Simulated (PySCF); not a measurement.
# C₃H₁₁NSi₂: runs on many settings, part 2 of 2

PySCF 2.14.0. Atoms count from 0. Earlier steps stand in the parts before.

### 4 Shielding tensors: mPW1PW91/pcSseg-1

The job: settings as JSON, then the geometry in Å.

```
{"job": {"kind": "nmr", "xc": "mPW1PW91", "basis": "pcSseg-1", "pop": false}, "charge": 0, "multiplicity": 1}
C      2.680658    -0.262139    -0.232915
N      1.475652     0.522022    -0.347820
Si     0.118713     0.255441     0.674972
C     -1.351064     1.330485     0.097850
Si    -2.368231    -0.219320    -0.372321
C     -0.875263    -1.297874     0.157843
H      3.224473    -0.259614    -1.179450
H      2.406034    -1.285949     0.008905
H      3.351220     0.105110     0.552643
H      1.674690     1.472249    -0.622261
H      0.398639     0.318308     2.121402
H     -1.792232     1.936675     0.882823
H     -1.138290     1.998670    -0.731389
H     -3.558878    -0.414028     0.459858
H     -2.733861    -0.317725    -1.787186
H     -1.088171    -1.999894     0.959243
H     -0.431088    -1.870386    -0.652108
```

Level: GIAO mPW1PW91/pcSseg-1 NMR shielding, non-relativistic, gas phase.

Output:

```text
coarse grid: 14392 points
cycle   1  E = -754.5201019781  dE =  4.500e-01  |g| = 5.917e-01  |ddm| = 3.654e+00
cycle   2  E = -754.4620027412  dE =  5.810e-02  |g| = 7.519e-01  |ddm| = 1.305e+00
cycle   3  E = -754.6060939533  dE = -1.441e-01  |g| = 5.095e-02  |ddm| = 8.363e-01
cycle   4  E = -754.6066045517  dE = -5.106e-04  |g| = 2.450e-02  |ddm| = 7.491e-02
cycle   5  E = -754.6067260682  dE = -1.215e-04  |g| = 6.704e-03  |ddm| = 2.510e-02
cycle   6  E = -754.6067358155  dE = -9.747e-06  |g| = 1.830e-03  |ddm| = 8.447e-03
final grid: 127560 points
cycle   7  E = -754.6378231007  dE = -2.858e-05  |g| = 5.252e-03  |ddm| = 2.167e-02
cycle   8  E = -754.6378185572  dE =  4.544e-06  |g| = 6.689e-03  |ddm| = 1.142e-02
cycle   9  E = -754.6378303876  dE = -1.183e-05  |g| = 3.127e-04  |ddm| = 6.571e-03
cycle  10  E = -754.6378304073  dE = -1.977e-08  |g| = 1.452e-04  |ddm| = 4.113e-04
cycle  11  E = -754.6378304124  dE = -5.104e-09  |g| = 2.611e-05  |ddm| = 1.387e-04
cycle  12  E = -754.6378304126  dE = -1.507e-10  |g| = 7.791e-06  |ddm| = 3.118e-05
converged SCF energy = -754.6378304126

GIAO shielding tensors (ppm)
atom      isotropic    diamagn.    paramagn.     s11        s22        s33       span
  0 C      155.608     241.628     -86.021    130.785    149.961    186.078     55.293
  1 N      239.970     323.637     -83.667    205.954    245.167    268.788     62.834
  2 Si     355.742     881.999    -526.258    323.239    356.786    387.201     63.962
  3 C      187.933     259.564     -71.631    170.467    190.269    203.063     32.596
  4 Si     388.372     880.820    -492.448    359.668    377.637    427.811     68.143
  5 C      185.195     259.700     -74.505    173.200    179.405    202.980     29.780
  6 H       28.862      27.603       1.259     23.615     26.718     36.253     12.637
  7 H       29.236      29.483      -0.247     24.766     28.445     34.496      9.730
  8 H       28.920      27.155       1.766     23.515     26.752     36.494     12.979
  9 H       31.697      33.900      -2.202     22.379     31.301     41.412     19.033
 10 H       26.141      30.480      -4.339     22.635     24.581     31.208      8.573
 11 H       31.343      31.228       0.115     27.176     28.248     38.604     11.428
 12 H       31.474      32.944      -1.469     27.489     28.949     37.985     10.496
 13 H       27.010      29.338      -2.328     24.034     24.853     32.144      8.110
 14 H       26.963      29.479      -2.516     23.844     24.600     32.446      8.601
 15 H       31.369      31.627      -0.257     27.156     28.485     38.467     11.311
 16 H       31.250      33.160      -1.909     27.414     28.835     37.503     10.089
```

Wall time 23 s (1 thread of Intel Xeon Platinum 8488C, shared host); peak memory 0.8 GiB.

In short: δ C0 30.5, C3 -0.5, N1 26.3, Si2 -7.8, H10 5.62, H14 4.80 ppm (means over like atoms).

### 5 NMR shieldings: BHandHLYP/pcSseg-1

Same as in step 4 but for these lines:

```diff
@@ -1,2 +1,2 @@
-{"job": {"kind": "nmr", "xc": "mPW1PW91", "basis": "pcSseg-1", "pop": false}, "charge": 0, "multiplicity": 1}
+{"job": {"kind": "nmr", "xc": "BHandHLYP", "basis": "pcSseg-1", "pop": true, "scf": {"aux": "def2-universal-jkfit"}}, "charge": 0, "multiplicity": 1}
 C      2.680658    -0.262139    -0.232915
```

With the program's defaults for keys left out, this is: GIAO BHandHLYP/pcSseg-1 NMR shielding, non-relativistic, gas phase.

Output:

```text
final grid: 127560 points
cycle   1  E = -754.4779076207  dE =  5.629e-01  |g| = 4.789e-01  |ddm| = 3.597e+00
cycle   2  E = -754.4938029552  dE = -1.590e-02  |g| = 4.197e-01  |ddm| = 7.615e-01
cycle   3  E = -754.5359607864  dE = -4.216e-02  |g| = 4.588e-02  |ddm| = 4.201e-01
cycle   4  E = -754.5364434241  dE = -4.826e-04  |g| = 1.812e-02  |ddm| = 6.392e-02
cycle   5  E = -754.5365092232  dE = -6.580e-05  |g| = 4.288e-03  |ddm| = 1.764e-02
cycle   6  E = -754.5365133596  dE = -4.136e-06  |g| = 8.972e-04  |ddm| = 5.040e-03
cycle   7  E = -754.5365135681  dE = -2.085e-07  |g| = 2.032e-04  |ddm| = 1.114e-03
cycle   8  E = -754.5365135795  dE = -1.141e-08  |g| = 4.812e-05  |ddm| = 3.034e-04
cycle   9  E = -754.5365135802  dE = -7.606e-10  |g| = 1.343e-05  |ddm| = 7.472e-05
converged SCF energy = -754.5365135802

GIAO shielding tensors (ppm)
atom      isotropic    diamagn.    paramagn.     s11        s22        s33       span
  0 C      156.852     240.177     -83.325    133.253    151.067    186.235     52.982
  1 N      243.207     324.194     -80.987    209.670    247.314    272.636     62.966
  2 Si     364.954     880.537    -515.583    334.409    365.652    394.801     60.392
  3 C      188.379     259.308     -70.929    170.386    191.044    203.706     33.320
  4 Si     396.692     879.447    -482.755    370.133    386.550    433.393     63.260
  5 C      185.689     259.455     -73.766    172.930    180.583    203.555     30.625
  6 H       29.001      27.660       1.341     23.720     26.839     36.444     12.724
  7 H       29.392      29.441      -0.049     24.819     28.683     34.675      9.856
  8 H       29.110      27.251       1.859     23.703     26.945     36.682     12.979
  9 H       31.841      34.018      -2.177     22.385     31.365     41.773     19.387
 10 H       26.631      30.629      -3.999     23.143     24.974     31.776      8.633
 11 H       31.608      31.354       0.253     27.422     28.437     38.964     11.543
 12 H       31.715      33.150      -1.435     27.676     29.172     38.297     10.622
 13 H       27.357      29.493      -2.136     24.326     25.111     32.634      8.308
 14 H       27.304      29.670      -2.366     24.184     24.856     32.872      8.689
 15 H       31.623      31.757      -0.134     27.400     28.666     38.803     11.403
 16 H       31.488      33.383      -1.895     27.615     29.030     37.820     10.204
```

It took 25 s on 1 thread of Intel Xeon Platinum 8488C, shared host; peak memory 0.75 GiB.

This run: δ C0 29.7, C3 -0.5, N1 23.9, Si2 -8.6, H10 5.27, H14 4.59 ppm (means over like atoms).

### 6 Shielding tensors: OLYP/Sadlej pVTZ in chloroform

Same as in step 5 but for these lines:

```diff
@@ -1,2 +1,2 @@
-{"job": {"kind": "nmr", "xc": "BHandHLYP", "basis": "pcSseg-1", "pop": true, "scf": {"aux": "def2-universal-jkfit"}}, "charge": 0, "multiplicity": 1}
+{"job": {"kind": "nmr", "xc": "OLYP", "basis": "Sadlej pVTZ", "solvent": "chloroform", "pop": true, "scf": {"conv": 1e-07}}, "charge": 0, "multiplicity": 1}
 C      2.680658    -0.262139    -0.232915
```

Level: GIAO OLYP/Sadlej pVTZ NMR shielding, non-relativistic, IEF-PCM chloroform.

Output:

```text
final grid: 127560 points
cycle   1  E = -754.4827182570  dE =  3.676e-01  |g| = 7.749e-01  |ddm| = 2.963e+01
cycle   2  E = -754.1004780941  dE =  3.822e-01  |g| = 1.372e+00  |ddm| = 8.341e+00
cycle   3  E = -754.6369022365  dE = -5.364e-01  |g| = 1.289e-01  |ddm| = 6.707e+00
cycle   4  E = -754.6402749063  dE = -3.373e-03  |g| = 7.199e-02  |ddm| = 8.336e-01
cycle   5  E = -754.6413844183  dE = -1.110e-03  |g| = 2.129e-02  |ddm| = 5.388e-01
cycle   6  E = -754.6414960480  dE = -1.116e-04  |g| = 6.576e-03  |ddm| = 1.299e-01
cycle   7  E = -754.6415078987  dE = -1.185e-05  |g| = 8.926e-04  |ddm| = 3.322e-02
cycle   8  E = -754.6415080704  dE = -1.717e-07  |g| = 3.936e-04  |ddm| = 5.490e-03
cycle   9  E = -754.6415081168  dE = -4.639e-08  |g| = 4.868e-05  |ddm| = 3.407e-03
converged SCF energy = -754.6415081168

GIAO shielding tensors (ppm)
atom      isotropic    diamagn.    paramagn.     s11        s22        s33       span
  0 C      161.831      92.250      69.582    133.787    147.934    203.773     69.986
  1 N      238.603     174.529      64.074    208.794    247.543    259.470     50.676
  2 Si     365.156     886.261    -521.104    331.805    364.196    399.468     67.663
  3 C      196.473     -16.843     213.316    175.810    198.420    215.188     39.378
  4 Si     398.491     894.391    -495.900    364.952    392.159    438.361     73.409
  5 C      193.261     -11.486     204.747    177.530    188.608    213.646     36.116
  6 H       29.024      13.333      15.691     24.336     27.005     35.730     11.394
  7 H       29.400       1.540      27.860     25.379     28.490     34.330      8.951
  8 H       29.048      15.681      13.367     24.131     26.814     36.200     12.069
  9 H       31.184      13.361      17.823     22.637     30.978     39.937     17.300
 10 H       25.883      18.544       7.339     22.366     24.567     30.714      8.348
 11 H       31.234      23.380       7.855     27.333     28.455     37.915     10.582
 12 H       31.449       7.246      24.203     27.726     29.177     37.444      9.718
 13 H       27.109      23.962       3.147     24.508     25.133     31.686      7.179
 14 H       27.095      26.222       0.872     24.311     24.856     32.117      7.806
 15 H       31.256      21.500       9.756     27.286     28.757     37.725     10.439
 16 H       31.279       3.606      27.673     27.692     29.263     36.881      9.189
```

Run time: 59 s. Hardware: 1 thread of Intel Xeon Platinum 8488C, shared host; peak memory 0.9 GiB.

This run: σ C0 161.8, C3 194.9, N1 238.6, Si2 365.2, H10 25.88, H14 27.09 ppm (means over like atoms).

### 7 Run by run: NMR shifts

Isotropic shieldings (ppm) of some atoms, chosen among heavy atoms and hydrogens apart, means over like atoms, with basis size and wall time:

```tsv
run	C0	C3	H10	H9	N1	Si2	Si4	functions	time
PBE0/pcSseg-1	156.6	187.4	26.04	31.64	240.7	356.7	390.4	171	38 s
mPW1PW91/pcSseg-1	155.6	186.6	26.14	31.70	240.0	355.7	388.4	171	23 s
BHandHLYP/pcSseg-1	156.9	187.0	26.63	31.84	243.2	365.0	396.7	171	25 s
OLYP/Sadlej pVTZ in chloroform	161.8	194.9	25.88	31.18	238.6	365.2	398.5	259	59 s
```

### 8 Outcome

What follows sums up all 2 parts.

| quantity | value |
| --- | --- |
| 13C shifts against TMS (PBE0/pcSseg-1, means over atoms taken as alike) | 30.3, -0.5 ppm |
| 1H shifts against TMS (PBE0/pcSseg-1, means over atoms taken as alike) | 5.68, 4.85, 4.80, 2.77, 0.43, 0.42, 0.08 ppm |
| 15N shifts against NH3 (PBE0/pcSseg-1) | 27.0 ppm |
| 29Si shifts against TMS (PBE0/pcSseg-1) | -7.5, -41.2 ppm |
| surface potential, least and greatest | -1.03 V and 1.32 V |
| lowest singlet (PBE0/def2-SVPD) | 5.67 eV (219 nm), f = 0.007 |
| brightest single state of those computed | state 5, 6.74 eV, f = 0.020 |
| lowest triplet | 5.51 eV |
| range of the shielding of Si4 | 388.4 to 398.5 ppm |

**Reading.** Single values in the summary come from the first run of each kind that ended normally (PBE0/pcSseg-1; PBE0/def2-SVPD), which need not be the best level. The most deshielded carbon is C0 (methyl carbon bonded to N), at 30.3 ppm: pulled downfield by the heteroatom. At PBE0/pcSseg-1: Shielding is most anisotropic at Si4 (span 69 ppm, paramagnetic term -490 ppm). The first singlet state (HOMO→LUMO 0.94) lies at 5.67 eV and is weak; of the 6 states computed, the strongest absorption comes from state 5 at 6.74 eV. The lowest triplet lies 0.16 eV below the lowest singlet (triplets in Tamm-Dancoff, singlets in full TDDFT). States above −ε(HOMO) lie where TDDFT describes them poorly and they hang on the basis; the brightest is among them. In ppm, Si4 moves most: its shielding spreads over 10.1 ppm, from 388.4 (mPW1PW91/pcSseg-1) to 398.5 (OLYP/Sadlej pVTZ in chloroform).
